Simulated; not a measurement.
# La2N2O: the cost of one run

Program: an electronic-structure code. Level of theory: DFT PBE, scalar-relativistic, plane waves, PAW. These are calculated values, not measurements.

**1. Starting point**

Symmetry: I4/mmm, No. 139, tetragonal system. The conventional cell has a = 4.287 Å, b = 4.287 Å, c = 9.919 Å, α = 90.00°, β = 90.00°, γ = 90.00°. La (site symmetry 4mm) has 4 N at 2.48 Å and 1 La at 2.48 Å and 4 O at 3.28 Å as nearest neighbours. Around N (site symmetry -4m2) lie 4 La at 2.48 Å. O (site symmetry 4/mmm) is surrounded by 10 La at 3.28 to 3.72 Å and 8 N at 3.28 Å.

Coordinates:

```cif
data_structure
_symmetry_space_group_name_H-M 'P 1'
_symmetry_Int_Tables_number 1
_cell_length_a 5.8127
_cell_length_b 5.8127
_cell_length_c 5.8127
_cell_angle_alpha 136.719
_cell_angle_beta 136.719
_cell_angle_gamma 62.871
_cell_volume 91.16
loop_
_atom_site_label
_atom_site_type_symbol
_atom_site_fract_x
_atom_site_fract_y
_atom_site_fract_z
_atom_site_occupancy
La1 La 0.37500 0.37500 0.00000 1
La2 La 0.62500 0.62500 0.00000 1
N1 N 0.75000 0.25000 0.50000 1
N2 N 0.25000 0.75000 0.50000 1
O1 O 0.00000 0.00000 0.00000 1
```

The cell is invented: species swapped into a database cell of LaSi2Pd2 (I4/mmm, No. 139), with O on the La sites, La on the Si sites and N on the Pd sites. The dimensions are guesses.

**2. Probe: one point on a coarse mesh**

input.yaml

```yaml
crystal:
  lattice:
    - [-2.1436253, 2.1436253, 4.95954443]
    - [2.1436253, -2.1436253, 4.95954443]
    - [2.1436253, 2.1436253, -4.95954443]
  atoms:
    - { symbol: La, position: [0.375, 0.375, 0.0] }
    - { symbol: La, position: [0.625, 0.625, 0.0] }
    - { symbol: "N", position: [0.75, 0.25, 0.5] }
    - { symbol: "N", position: [0.25, 0.75, 0.5] }
    - { symbol: O, position: [0.0, 0.0, 0.0] }
basis:
  ecutwfc: 420
kpoints:
  mp_grid: { grid: [6, 6, 6] }
hamiltonian:
  xc: pbe
scf:
  occupations: { method: gaussian, width: 0.1 }
  lower_state_search: "off"
output:
  forces: true
  stress: true
  eigenvalues: true
```

Started as:

```sh
$ dft run input.yaml --threads 1 --pin off --max-ram 2560MiB --backend cpu --events-out ev --progress --plain --runs-dir out
```

Q: Estimate wall time and peak memory on 1 thread of Intel Xeon 6975P-C (Granite Rapids), shared host.

About 3 s, with a peak of 0.46 GiB.
